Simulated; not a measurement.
# TiAu: one candidate structure

Aim: relax TiAu from this start, CuPt (L1_1) type (R-3m, No. 166), and see where it ends.

Computed with an electronic-structure code (DFT PBE, scalar-relativistic, plane waves, PAW, unless a step's input says otherwise).

## (1) The structure to begin with

It takes space group R-3m (No. 166, trigonal). The conventional cell has a = 2.887 Å, b = 2.887 Å, c = 13.796 Å, α = 90.00°, β = 90.00°, γ = 120.00°. Ti (site symmetry -3m) has 6 Au at 2.84 Å and 6 Ti at 2.89 Å as nearest neighbours. Au (site symmetry -3m) is surrounded by 6 Ti at 2.84 Å and 6 Au at 2.89 Å.

As a file:

```
CELL_PARAMETERS angstrom
1.44374 0.83354 4.59857
-1.44374 0.83354 4.59857
0.00000 -1.66708 4.59857
ATOMIC_POSITIONS crystal
Ti 0.00000 0.00000 0.00000
Au 0.50000 0.50000 0.50000
```

## (2) A first look at the start

input.yaml

```yaml
crystal:
  lattice:
    - [1.4437369706, 0.8335419286, 4.5985696099]
    - [-1.4437369706, 0.8335419286, 4.5985696099]
    - [0.0, -1.6670838572, 4.5985696099]
  atoms:
    - { symbol: Ti, position: [0.0, 0.0, 0.0] }
    - { symbol: Au, position: [0.5, 0.5, 0.5] }
basis:
  ecutwfc: 420
kpoints:
  mp_grid: { grid: [6, 6, 6] }
hamiltonian:
  xc: pbe
scf:
  occupations: { method: gaussian, width: 0.1 }
  lower_state_search: "off"
output:
  forces: true
  stress: true
  eigenvalues: true
```

Run with:

```
$ dft run input.yaml --threads 1 --pin off --max-ram 2560MiB --backend cpu --events-out ev --progress --plain --runs-dir out
```

The log of the run, shortened:

```text
Warning: RAYON_NUM_THREADS=1 ignored (pool sized by the plan → 1); use --threads N
[...]
Pseudopotentials: kind: paw
Pseudopotential: Ti, paw, valence charge 12, recommended cutoff 420 eV (normal), Ti.paw
Pseudopotential: Au, paw, valence charge 19, recommended cutoff 420 eV (normal), Au.paw
Functional definition: PBE
[...]
Crystal: 2 atoms, lattice volume = 33.204 Å³
Basis set: ecut = 420 eV, 651 PW (Γ), FFT grids on a1−a3, a2−a3, a3, exchange–correlation on 40×40×72 points (8 copies of the dense FFT grid, shifted against one another)
Bands: 20, of which v1, the nominal top of the filled ones, is band 16 counted from 1 (15 counted from 0)
Symmetry: 12 space group operations
Space group: R-3m (ITA 166), of the structure as read, at distance tolerance 3.2e-5 Å
k-points: 32 of 216
[...]
SCF iter   1: F=—  HF=-15649.259552 eV  |F-HF|=—  |Δ(HF+E_count)|=         —  Δρ=1.01e-2  dr2=9.05e-2  ethr=1.77e-3  ⟨swp⟩=4.6  Hψ=2412  notcnv=0
[...]
SCF iter   6: F=-15649.246161 eV  HF=-15649.246161 eV  |F-HF|=9.23e-9  |Δ(HF+E_count)|=   1.85e-8  Δρ=1.49e-5  dr2=5.78e-8  ethr=3.23e-10  ⟨swp⟩=5.9  Hψ=2777  notcnv=0
[...]
SCF converged after 6 iterations
Free energy (F): -15649.246161 eV
[...]
E sigma→0 (E₀):  -15649.237174 eV
Entropy (-TS):   -0.017974 eV (-8.987 meV/atom)
Fermi energy:    17.933167 eV
[...]
--- Forces (eV/Å), atoms counted from 1 ---
  atom   1  Ti    -0.00000000     0.00000000     0.00000000
  atom   2  Au    -0.00000000     0.00000000    -0.00000000
[...]
--- Stress (GPa, compression-positive) ---
        7.543119      -0.000000       0.000000
       -0.000000       7.543119      -0.000000
        0.000000      -0.000000       5.384093
  P = ⅓ Tr σ = 6.8234 GPa (68.234 kbar)
--- Band table (eV; the first three rows and the last of 32) ---
  k-point 0: bands = ["-88.1655", "-39.6747", "-39.4612", "-39.4612", "-38.9842", "-15.3283", "-14.9103", "-14.9103", "8.9139", "11.5681", "12.9993", "12.9993", "14.1665", "14.1665", "16.7534", "17.6733", "19.0361", "19.0361", "20.5505", "20.5505"]
[...]
```

It took 1.3 s on 1 thread of Arm Neoverse V2, shared host; peak memory 0.29 GiB.

Read-out: pressure 6.8 GPa, largest force 0.00 eV/Å, gap on this mesh none (metal). Stress or forces are large, so a loose relaxation on a coarse mesh comes first.

## (3) A loose first relaxation

input.yaml, as its differences from that of step 2:

```diff
@@ -21 +21,6 @@
   eigenvalues: true
+relax:
+  adjacent_minimum: "off"
+  f_tol: 0.04
+  max_steps: 70
+  cell: { stress_tol: 0.4 }
```

Run with:

```
$ dft run input.yaml --threads 1 --pin off --max-ram 2560MiB --backend cpu --events-out ev --progress --plain --runs-dir out
```

The log of the run:

```text
Warning: RAYON_NUM_THREADS=1 ignored (pool sized by the plan → 1); use --threads N
basis.fft_grid_basis auto: the FFT boxes are laid along the combinations [[1, 0, -1], [0, 1, -1], [0, 0, 1]] of the cell's own vectors, 2.887, 2.887 and 4.891 Å long. The dense box has 20×20×36 points. Along the cell's own vectors, as sized, it would have 36×36×36, 3.24 times as many. Of the 12 symmetry operations that the crystal satisfies within crystal.symmetry.tolerance (time reversal apart; of a slab, those that keep its plane) the dense box along the cell's own vectors carries 12, and the one as laid loses 8 of those. basis.fft_grid_basis: typed keeps the cell's own vectors: state it where this run's energies or levels are differenced outside the engine with another run's, or held beside a run that keeps those vectors.
Engine: dft, aarch64-unknown-linux-gnu
Pseudopotentials: kind: paw
Pseudopotential: Ti, paw, valence charge 12, recommended cutoff 420 eV (normal), Ti.paw
Pseudopotential: Au, paw, valence charge 19, recommended cutoff 420 eV (normal), Au.paw
Functional definition: PBE
  parameter kappa = 0.804
  parameter beta = 0.06672455060314922
  exchange = pbe_x(kappa = kappa, mu = beta*pi^2/3)
  correlation = pbe_c(beta = beta)
Crystal: 2 atoms, lattice volume = 33.204 Å³
Basis set: ecut = 420 eV, 651 PW (Γ), FFT grids on a1−a3, a2−a3, a3, exchange–correlation on 40×40×72 points (8 copies of the dense FFT grid, shifted against one another)
Bands: 20, of which v1, the nominal top of the filled ones, is band 16 counted from 1 (15 counted from 0)
Symmetry: 12 space group operations
Space group: R-3m (ITA 166), of the structure as read, at distance tolerance 3.2e-5 Å
k-points: 32 of 216
Non-local potential: Ti, projectors of the file, l = 0: 3, l = 1: 2, l = 2: 3, l = 3: 1
Non-local potential: Au, projectors of the file, l = 0: 3, l = 1: 2, l = 2: 2, l = 3: 1
PAW form: soft (Blöchl's): semilocal exchange-correlation on the pseudo side does not see the compensation charge
PAW one-centre angular grid: Ti, 590 points (default); XC on 64 Gauss nodes
PAW one-centre angular grid: Au, 590 points (default); XC on 64 Gauss nodes
Initial density: superposition of atomic densities (neutral atoms: chi_scale 0, normalization atom), corrected by the library's trained network
Initial wavefunctions: pseudopotential atomic-orbital guess
Functional: x = pbe(κ = 0.804, μ = 0.2195149727645171), c = pbe(β = 0.06672455060314922)
SCF iter   1: F=—  HF=-15649.259552 eV  |F-HF|=—  |Δ(HF+E_count)|=         —  Δρ=1.01e-2  dr2=9.05e-2  ethr=1.77e-3  ⟨swp⟩=4.6  Hψ=2413  notcnv=0
preconditioner: auto → Kerker (q_TF=auto, 2.697 Å⁻¹)  [metal: Δε(μ)=0.005 eV  Ē_g=6.311 eV  σ=0.100 eV  W_gap=0.03  n_scr=14 (ndim 8)  ℏωp=25.0 eV  f_vac=0.000  D(μ)=2.90/eV (n_scr^D=28)]
SCF iter   2: F=—  HF=-15649.250503 eV  |F-HF|=—  |Δ(HF+E_count)|=   9.05e-3  Δρ=5.00e-3  dr2=2.91e-2  ethr=2.92e-4  ⟨swp⟩=1.0  Hψ=896  notcnv=0
SCF iter   3: F=—  HF=-15649.246303 eV  |F-HF|=—  |Δ(HF+E_count)|=   4.20e-3  Δρ=1.09e-3  dr2=8.21e-4  ethr=9.38e-5  ⟨swp⟩=1.2  Hψ=647  notcnv=0
SCF iter   4: F=—  HF=-15649.246167 eV  |F-HF|=—  |Δ(HF+E_count)|=   1.36e-4  Δρ=2.83e-4  dr2=2.53e-5  ethr=2.65e-6  ⟨swp⟩=2.1  Hψ=868  notcnv=0
SCF iter   5: F=—  HF=-15649.246161 eV  |F-HF|=—  |Δ(HF+E_count)|=   5.89e-6  Δρ=6.10e-5  dr2=1.11e-6  ethr=8.17e-8  ⟨swp⟩=2.7  Hψ=1132  notcnv=0
SCF iter   6: F=-15649.246161 eV  HF=-15649.246161 eV  |F-HF|=9.21e-9  |Δ(HF+E_count)|=   1.85e-8  Δρ=1.49e-5  dr2=5.77e-8  ethr=3.23e-10  ⟨swp⟩=5.9  Hψ=2777  notcnv=0
SCF 1 converged in 6 iterations: F = -15649.246161 eV  dr2 = 5.77e-8
relax step   1: F+E_penalty+E_count = -15649.24616075 eV  Δ(F+E_penalty+E_count) = +0.000e0 eV  max|allowed force component| = 1.515e-28 eV/Å  Δτ_max = 0.0000 Å  P = +6.823 GPa  Ω = 33.204 Å³  (6 SCF iters, dr2 threshold 1.00e-7 eV, accepted)
Crystal: 2 atoms, lattice volume = 36.966 Å³
Basis set: ecut = 420 eV, 699 PW (Γ), FFT grids on a1−a3, a2−a3, a3, exchange–correlation on 40×40×72 points (8 copies of the dense FFT grid, shifted against one another)
Initial density: handed on by an earlier stage of this run
Initial wavefunctions: those handed on with the density
SCF iter   1: F=—  HF=-15649.481979 eV  |F-HF|=—  |Δ(HF+E_count)|=         —  Δρ=3.65e-2  dr2=1.44e0  ethr=3.10e-3  ⟨swp⟩=4.2  Hψ=2514  notcnv=0
preconditioner: auto → Kerker (q_TF=auto, 2.649 Å⁻¹)  [metal: Δε(μ)=0.093 eV  Ē_g=6.226 eV  σ=0.100 eV  W_gap=0.46  n_scr=14 (ndim 8)  ℏωp=23.7 eV  f_vac=0.000  D(μ)=2.52/eV (n_scr^D=28)]
SCF iter   2: F=—  HF=-15649.330882 eV  |F-HF|=—  |Δ(HF+E_count)|=   1.51e-1  Δρ=1.95e-2  dr2=5.11e-1  ethr=3.10e-3  ⟨swp⟩=2.0  Hψ=1010  notcnv=0
SCF iter   3: F=—  HF=-15649.242159 eV  |F-HF|=—  |Δ(HF+E_count)|=   8.87e-2  Δρ=4.07e-3  dr2=1.79e-2  ethr=1.65e-3  ⟨swp⟩=1.9  Hψ=786  notcnv=0
SCF iter   4: F=—  HF=-15649.239250 eV  |F-HF|=—  |Δ(HF+E_count)|=   2.91e-3  Δρ=1.25e-3  dr2=5.77e-4  ethr=5.79e-5  ⟨swp⟩=1.5  Hψ=921  notcnv=0
SCF iter   5: F=—  HF=-15649.239187 eV  |F-HF|=—  |Δ(HF+E_count)|=   6.27e-5  Δρ=4.05e-4  dr2=7.98e-5  ethr=1.86e-6  ⟨swp⟩=2.0  Hψ=895  notcnv=0
SCF iter   6: F=—  HF=-15649.239176 eV  |F-HF|=—  |Δ(HF+E_count)|=   1.09e-5  Δρ=9.41e-5  dr2=3.44e-6  ethr=2.57e-7  ⟨swp⟩=1.8  Hψ=821  notcnv=0
SCF iter   7: F=—  HF=-15649.239177 eV  |F-HF|=—  |Δ(HF+E_count)|=   4.36e-7  Δρ=2.99e-5  dr2=6.81e-7  ethr=1.11e-8  ⟨swp⟩=2.1  Hψ=884  notcnv=0
SCF iter   8: F=-15649.239177 eV  HF=-15649.239177 eV  |F-HF|=1.96e-9  |Δ(HF+E_count)|=   6.79e-8  Δρ=5.24e-6  dr2=6.35e-9  ethr=6.45e-10  ⟨swp⟩=5.1  Hψ=2658  notcnv=0
SCF 2 converged in 8 iterations: F = -15649.239177 eV  dr2 = 6.35e-9
relax step   2: F+E_penalty+E_count = -15649.23917674 eV  Δ(F+E_penalty+E_count) = +6.984e-3 eV  max|allowed force component| = 1.683e-29 eV/Å  Δτ_max = 0.0000 Å  P = -6.622 GPa  Ω = 36.966 Å³  energy of the carried Pulay correction = -9.410e-4 eV  (8 SCF iters, dr2 threshold 2.00e-7 eV, rejected (line search))
Crystal: 2 atoms, lattice volume = 34.818 Å³
Basis set: ecut = 420 eV, 675 PW (Γ), FFT grids on a1−a3, a2−a3, a3, exchange–correlation on 40×40×72 points (8 copies of the dense FFT grid, shifted against one another)
iter 1 solved again at ethr=2.13e-3 eV; its pass at ethr=3.10e-3 eV (dr2=6.62e-1 eV) is discarded
SCF iter   1: F=—  HF=-15649.361943 eV  |F-HF|=—  |Δ(HF+E_count)|=         —  Δρ=2.58e-2  dr2=6.62e-1  ethr=2.13e-3  ⟨swp⟩=1.0  Hψ=3331  notcnv=0
preconditioner: auto → Kerker (q_TF=auto, 2.676 Å⁻¹)  [metal: Δε(μ)=0.034 eV  Ē_g=5.531 eV  σ=0.100 eV  W_gap=0.19  n_scr=14 (ndim 8)  ℏωp=24.4 eV  f_vac=0.000  D(μ)=4.10/eV (n_scr^D=60)]
SCF iter   2: F=—  HF=-15649.308589 eV  |F-HF|=—  |Δ(HF+E_count)|=   5.34e-2  Δρ=1.28e-2  dr2=1.90e-1  ethr=2.13e-3  ⟨swp⟩=1.6  Hψ=683  notcnv=0
SCF iter   3: F=—  HF=-15649.285111 eV  |F-HF|=—  |Δ(HF+E_count)|=   2.35e-2  Δρ=2.57e-3  dr2=8.66e-3  ethr=6.14e-4  ⟨swp⟩=1.1  Hψ=856  notcnv=0
SCF iter   4: F=—  HF=-15649.283859 eV  |F-HF|=—  |Δ(HF+E_count)|=   1.25e-3  Δρ=5.26e-4  dr2=8.49e-5  ethr=2.79e-5  ⟨swp⟩=1.7  Hψ=736  notcnv=0
SCF iter   5: F=—  HF=-15649.283871 eV  |F-HF|=—  |Δ(HF+E_count)|=   1.25e-5  Δρ=1.17e-4  dr2=4.04e-6  ethr=2.74e-7  ⟨swp⟩=2.2  Hψ=892  notcnv=0
SCF iter   6: F=—  HF=-15649.283879 eV  |F-HF|=—  |Δ(HF+E_count)|=   7.96e-6  Δρ=3.40e-5  dr2=4.21e-7  ethr=1.30e-8  ⟨swp⟩=2.5  Hψ=1026  notcnv=0
SCF iter   7: F=—  HF=-15649.283873 eV  |F-HF|=—  |Δ(HF+E_count)|=   6.59e-6  Δρ=7.25e-6  dr2=1.21e-8  ethr=1.36e-9  ⟨swp⟩=2.6  Hψ=952  notcnv=0
SCF iter   8: F=—  HF=-15649.283873 eV  |F-HF|=—  |Δ(HF+E_count)|=  1.49e-10  Δρ=1.64e-6  dr2=1.81e-9  ethr=4.13e-12  ⟨swp⟩=5.0  Hψ=2362  notcnv=0
SCF iter   9: F=-15649.283873 eV  HF=-15649.283873 eV  |F-HF|=3.64e-12  |Δ(HF+E_count)|=  1.35e-10  Δρ=2.19e-7  dr2=8.24e-12  ethr=4.13e-12  ⟨swp⟩=4.0  Hψ=1893  notcnv=0
SCF 3 converged in 9 iterations: F = -15649.283873 eV  dr2 = 8.24e-12
relax step   3: F+E_penalty+E_count = -15649.28387265 eV  Δ(F+E_penalty+E_count) = -3.771e-2 eV  max|allowed force component| = 8.415e-30 eV/Å  Δτ_max = 0.0000 Å  P = +0.155 GPa  Ω = 34.818 Å³  energy of the carried Pulay correction = -4.090e-4 eV  (9 SCF iters, accepted)
Crystal: 2 atoms, lattice volume = 34.931 Å³
iter 1 solved again at ethr=7.56e-6 eV; its pass at ethr=3.10e-3 eV (dr2=2.34e-3 eV) is discarded
SCF iter   1: F=—  HF=-15649.285586 eV  |F-HF|=—  |Δ(HF+E_count)|=         —  Δρ=1.60e-3  dr2=2.37e-3  ethr=7.56e-6  ⟨swp⟩=1.2  Hψ=3194  notcnv=0
preconditioner: auto → Kerker (q_TF=auto, 2.675 Å⁻¹)  [metal: Δε(μ)=0.025 eV  Ē_g=5.875 eV  σ=0.100 eV  W_gap=0.14  n_scr=14 (ndim 8)  ℏωp=24.3 eV  f_vac=0.000  D(μ)=3.48/eV (n_scr^D=42)]
SCF iter   2: F=—  HF=-15649.285371 eV  |F-HF|=—  |Δ(HF+E_count)|=   2.16e-4  Δρ=8.49e-4  dr2=7.87e-4  ethr=7.56e-6  ⟨swp⟩=1.0  Hψ=640  notcnv=0
SCF iter   3: F=—  HF=-15649.285249 eV  |F-HF|=—  |Δ(HF+E_count)|=   1.21e-4  Δρ=1.24e-4  dr2=2.02e-5  ethr=2.54e-6  ⟨swp⟩=1.2  Hψ=648  notcnv=0
SCF iter   4: F=—  HF=-15649.285244 eV  |F-HF|=—  |Δ(HF+E_count)|=   5.56e-6  Δρ=4.56e-5  dr2=6.54e-7  ethr=6.50e-8  ⟨swp⟩=1.8  Hψ=738  notcnv=0
iter 5 did not close the SCF: its close was put off for the readings that it lacked (scf_convergence_deferred on its scf_iter line)
SCF iter   5: F=-15649.285244 eV  HF=-15649.285244 eV  |F-HF|=2.93e-8  |Δ(HF+E_count)|=   1.11e-7  Δρ=1.04e-5  dr2=5.43e-8  ethr=2.11e-9  ⟨swp⟩=2.3  Hψ=974  notcnv=0
SCF iter   6: F=-15649.285244 eV  HF=-15649.285244 eV  |F-HF|=9.64e-11  |Δ(HF+E_count)|=  8.17e-10  Δρ=2.19e-6  dr2=1.17e-9  ethr=1.75e-10  ⟨swp⟩=2.2  Hψ=1990  notcnv=0
SCF 4 converged in 6 iterations: F = -15649.285244 eV  dr2 = 1.17e-9
relax step   4: F+E_penalty+E_count = -15649.28524363 eV  Δ(F+E_penalty+E_count) = -1.371e-3 eV  max|allowed force component| = 1.262e-29 eV/Å  Δτ_max = 0.0000 Å  P = -0.104 GPa  Ω = 34.931 Å³  energy of the carried Pulay correction = -4.293e-4 eV  (6 SCF iters, dr2 threshold 2.00e-7 eV, accepted)
Crystal: 2 atoms, lattice volume = 34.967 Å³
Basis set: ecut = 420 eV, 663 PW (Γ), FFT grids on a1−a3, a2−a3, a3, exchange–correlation on 40×40×72 points (8 copies of the dense FFT grid, shifted against one another)
iter 1 solved again at ethr=1.45e-6 eV; its pass at ethr=3.10e-3 eV (dr2=4.50e-4 eV) is discarded
SCF iter   1: F=—  HF=-15649.286064 eV  |F-HF|=—  |Δ(HF+E_count)|=         —  Δρ=9.91e-4  dr2=4.71e-4  ethr=1.45e-6  ⟨swp⟩=2.0  Hψ=3275  notcnv=0
preconditioner: auto → Kerker (q_TF=auto, 2.674 Å⁻¹)  [metal: Δε(μ)=0.037 eV  Ē_g=5.858 eV  σ=0.100 eV  W_gap=0.20  n_scr=14 (ndim 8)  ℏωp=24.3 eV  f_vac=0.000  D(μ)=3.58/eV (n_scr^D=42)]
SCF iter   2: F=—  HF=-15649.286029 eV  |F-HF|=—  |Δ(HF+E_count)|=   3.49e-5  Δρ=5.76e-4  dr2=1.79e-4  ethr=1.45e-6  ⟨swp⟩=1.0  Hψ=640  notcnv=0
SCF iter   3: F=—  HF=-15649.285995 eV  |F-HF|=—  |Δ(HF+E_count)|=   3.43e-5  Δρ=5.97e-5  dr2=2.82e-6  ethr=5.76e-7  ⟨swp⟩=1.7  Hψ=681  notcnv=0
iter 4 did not close the SCF: its close was put off for the readings that it lacked (scf_convergence_deferred on its scf_iter line)
SCF iter   4: F=-15649.285994 eV  HF=-15649.285994 eV  |F-HF|=8.81e-8  |Δ(HF+E_count)|=   3.49e-7  Δρ=2.44e-5  dr2=1.94e-7  ethr=9.09e-9  ⟨swp⟩=2.1  Hψ=826  notcnv=0
iter 5 did not close the SCF: its close was put off for the readings that it lacked (scf_convergence_deferred on its scf_iter line)
SCF iter   5: F=-15649.285994 eV  HF=-15649.285994 eV  |F-HF|=5.96e-9  |Δ(HF+E_count)|=   3.76e-8  Δρ=5.04e-6  dr2=1.30e-8  ethr=6.27e-10  ⟨swp⟩=2.4  Hψ=1020  notcnv=0
SCF iter   6: F=-15649.285994 eV  HF=-15649.285994 eV  |F-HF|=7.09e-11  |Δ(HF+E_count)|=  5.09e-11  Δρ=1.11e-6  dr2=3.07e-10  ethr=4.20e-11  ⟨swp⟩=2.0  Hψ=1878  notcnv=0
SCF 5 converged in 6 iterations: F = -15649.285994 eV  dr2 = 3.07e-10
relax step   5: F+E_penalty+E_count = -15649.28599426 eV  Δ(F+E_penalty+E_count) = -7.506e-4 eV  max|allowed force component| = 1.893e-29 eV/Å  Δτ_max = 0.0000 Å  P = +0.001 GPa  Ω = 34.967 Å³  energy of the carried Pulay correction = -4.274e-4 eV  (6 SCF iters, dr2 threshold 2.00e-7 eV, accepted)
Initial wavefunctions: pseudopotential atomic-orbital guess (no wavefunctions were taken with the density)
iter 1 solved again at ethr=8.29e-9 eV; its pass at ethr=3.10e-3 eV (dr2=2.57e-6 eV) is discarded
SCF iter   1: F=—  HF=-15649.286270 eV  |F-HF|=—  |Δ(HF+E_count)|=         —  Δρ=3.47e-4  dr2=1.30e-6  ethr=8.29e-9  ⟨swp⟩=3.1  Hψ=4241  notcnv=0
preconditioner: auto → Kerker (q_TF=auto, 2.674 Å⁻¹)  [metal: Δε(μ)=0.036 eV  Ē_g=5.850 eV  σ=0.100 eV  W_gap=0.20  n_scr=14 (ndim 8)  ℏωp=24.3 eV  f_vac=0.000  D(μ)=3.62/eV (n_scr^D=42)]
SCF iter   2: F=—  HF=-15649.286366 eV  |F-HF|=—  |Δ(HF+E_count)|=   9.60e-5  Δρ=1.77e-4  dr2=3.45e-7  ethr=4.19e-9  ⟨swp⟩=1.0  Hψ=640  notcnv=0
SCF iter   3: F=—  HF=-15649.286397 eV  |F-HF|=—  |Δ(HF+E_count)|=   3.17e-5  Δρ=7.91e-6  dr2=3.71e-9  ethr=1.11e-9  ⟨swp⟩=2.4  Hψ=868  notcnv=0
iter 4 did not close the SCF: its close was put off for the readings that it lacked (scf_convergence_deferred on its scf_iter line)
SCF iter   4: F=-15649.286397 eV  HF=-15649.286397 eV  |F-HF|=1.33e-10  |Δ(HF+E_count)|=   5.38e-8  Δρ=8.92e-7  dr2=2.90e-10  ethr=1.20e-11  ⟨swp⟩=1.9  Hψ=877  notcnv=0
iter 5 did not close the SCF: its close was put off for the readings that it lacked (scf_convergence_deferred on its scf_iter line)
SCF iter   5: F=-15649.286397 eV  HF=-15649.286397 eV  |F-HF|=9.09e-12  |Δ(HF+E_count)|=  2.84e-10  Δρ=1.67e-7  dr2=1.22e-11  ethr=1.00e-12  ⟨swp⟩=2.6  Hψ=1086  notcnv=0
SCF iter   6: F=-15649.286397 eV  HF=-15649.286397 eV  |F-HF|=1.82e-12  |Δ(HF+E_count)|=    0.00e0  Δρ=4.54e-8  dr2=1.73e-12  ethr=1.00e-12  ⟨swp⟩=1.5  Hψ=1446  notcnv=0
SCF 6 converged in 6 iterations: F = -15649.286397 eV  dr2 = 1.73e-12
relax step   6: F+E_penalty+E_count = -15649.28639731 eV  Δ(F+E_penalty+E_count) = -4.031e-4 eV  max|allowed force component| = 1.683e-29 eV/Å  Δτ_max = 0.0000 Å  P = -0.001 GPa  Ω = 34.967 Å³  stress off target by 1.24e-1 GPa  SCF on the basis re-selected at this cell (its energy is not comparable with the rows above)  (6 SCF iters)
basis re-selected at this cell: Δ(F+E_penalty+E_count) = -4.031e-4 eV, ΔP = -0.002 GPa vs the last step (what re-selecting the basis moved, of the pressure what is left beyond the Pulay correction that the steps carried, after the strain that the cell walked since its last selection, with what the two solves' SCF thresholds leave and, on support functions, any second-order correction that the steps lacked; it is no measure of the basis error at this ecutwfc). This SCF's stress stands 1.24e-1 GPa from its target on what of the cell is left free (relax.cell.stress_tol is 4.00e-1 GPa) and its largest allowed force component is 1.68e-29 eV/Å (relax.f_tol is 4.00e-2 eV/Å): within both
SCF converged after 6 iterations
Free energy (F): -15649.286397 eV
Harris-Foulkes:  -15649.286397 eV  (|F-HF|=1.82e-12)
Internal energy: -15649.268296 eV  (E = F + TS)
E sigma→0 (E₀):  -15649.277346 eV
Entropy (-TS):   -0.018102 eV (-9.051 meV/atom)
Fermi energy:    16.835900 eV
--- Per-component energies (eV) ---
  E_band       = -405.860780
  E_kinetic    = 875.491923
  E_local      = -2756.411552  (includes V_loc(G=0)·N_el)
  E_nonlocal   = 79.995862
  E_hartree    = 1161.638149
  E_xc         = -325.958610
  E_vxc        = -397.834885  (∫ρ·V_xc dr)
  E_paw        = -10752.802626  (= ΣΔE_a)
  E_vpaw       = -530.379957  (= ΣTr[D̂ρ^β])
  E_aug_tail   = 0.001544  (compensation charges beyond the density's cutoff)
  E_ewald      = -3931.222985
  E_smearing   = -0.018102  (= −TS)
  E_closure    = -0.000000  (closes the sum)
  Σ components = -15649.286397   (vs F -15649.286397, Δ=0.00e0)
--- Forces (eV/Å), atoms counted from 1 ---
  atom   1  Ti    -0.00000000     0.00000000     0.00000000
  atom   2  Au     0.00000000     0.00000000    -0.00000000
  max |Σ_I F_I| component: 3.37e-29 eV/Å
--- Stress (GPa, compression-positive) ---
        0.060922      -0.000000      -0.000000
       -0.000000       0.060922      -0.000000
       -0.000000      -0.000000      -0.123540
  P = ⅓ Tr σ = -0.0006 GPa (-0.006 kbar)
--- Band table (eV; the first three rows and the last of 32) ---
  k-point 0: bands = ["-89.1085", "-40.6197", "-40.4195", "-40.4195", "-40.2416", "-16.5790", "-16.2246", "-16.2246", "8.2422", "10.7791", "12.1227", "12.1227", "13.0570", "13.0570", "15.8660", "16.8860", "17.8670", "17.8670", "19.2076", "19.2076"]
  k-point 1: bands = ["-89.1072", "-40.6169", "-40.4513", "-40.4270", "-40.2230", "-16.5653", "-16.3299", "-16.2490", "9.0549", "11.1411", "11.9080", "12.4507", "12.5765", "13.0153", "16.0510", "16.6532", "17.5108", "18.2954", "18.9796", "20.3667"]
  k-point 2: bands = ["-89.1048", "-40.6111", "-40.5122", "-40.4420", "-40.1880", "-16.5381", "-16.5358", "-16.2973", "10.4373", "11.4605", "11.7869", "12.7050", "12.8788", "13.6974", "15.5294", "16.4120", "17.8408", "18.4788", "19.3060", "21.6653"]
  k-point 31: bands = ["-89.1084", "-40.6414", "-40.4195", "-40.4195", "-40.2187", "-16.5906", "-16.2252", "-16.2252", "9.0827", "11.9960", "12.1033", "12.1945", "12.1945", "13.2492", "13.2492", "16.5978", "17.5812", "17.5812", "18.8125", "18.8125"]
--- Relaxed structure (5 steps of the walk, 4 accepted, 1 SCFs on fresh bases) ---
  F+E_penalty+E_count = -15649.28639731 eV   max|allowed force component| = 1.683e-29 eV/Å   (the final SCF, on the basis selected at the relaxed cell)
  cell:  # Å, volume = 34.9673 Å³
    - [1.485677509576092, 0.85775631008273, 4.573226931193516]
    - [-1.485677509576092, 0.85775631008273, 4.573226931193516]
    - [4.0058957905111296e-18, -1.7155126201654594, 4.573226931193516]
  atoms:
    - { symbol: Ti, position: [1.6179682943252446e-35, 6.06459992604157e-35, 3.480262614464241e-35] }
    - { symbol: Au, position: [0.49999999999999994, 0.49999999999999994, 0.5] }
```

Run time: 8.6 s. Hardware: 1 thread of Arm Neoverse V2, shared host; peak memory 0.32 GiB.

Step by step:

```csv
step,energy from step 1 (eV/cell),largest force component (eV/Å),pressure (GPa),volume (Å³)
1,0.0000,0.0000,6.82,33.20
2,0.0070,0.0000,-6.62,36.97
3,-0.0377,0.0000,0.16,34.82
4,-0.0391,0.0000,-0.10,34.93
5,-0.0398,0.0000,0.00,34.97
6,-0.0402,0.0000,0.00,34.97
```

Step 1 is the start. Step 6 repeats the geometry before it on a plane-wave basis chosen anew for that cell, so its energy need not be comparable with the rows above. Step 2 was tried and not accepted.

Lengths and angles in the start's conventional setting:

|  | before | after | change |
| --- | --- | --- | --- |
| a (Å) | 2.887 | 2.971 | +2.9 % |
| b (Å) | 2.887 | 2.971 | +2.9 % |
| c (Å) | 13.796 | 13.720 | -0.6 % |
| volume (Å³/atom) | 16.60 | 17.48 | +5.3 % |
| shortest distance (Å) | 2.840 | 2.859 | +0.7 % |
| space group (0.01 Å) | R-3m | R-3m | same |

The run keeps the 12 symmetry operations of the start, so it could not have lowered the symmetry.

(Continued in part 2 of 2.)
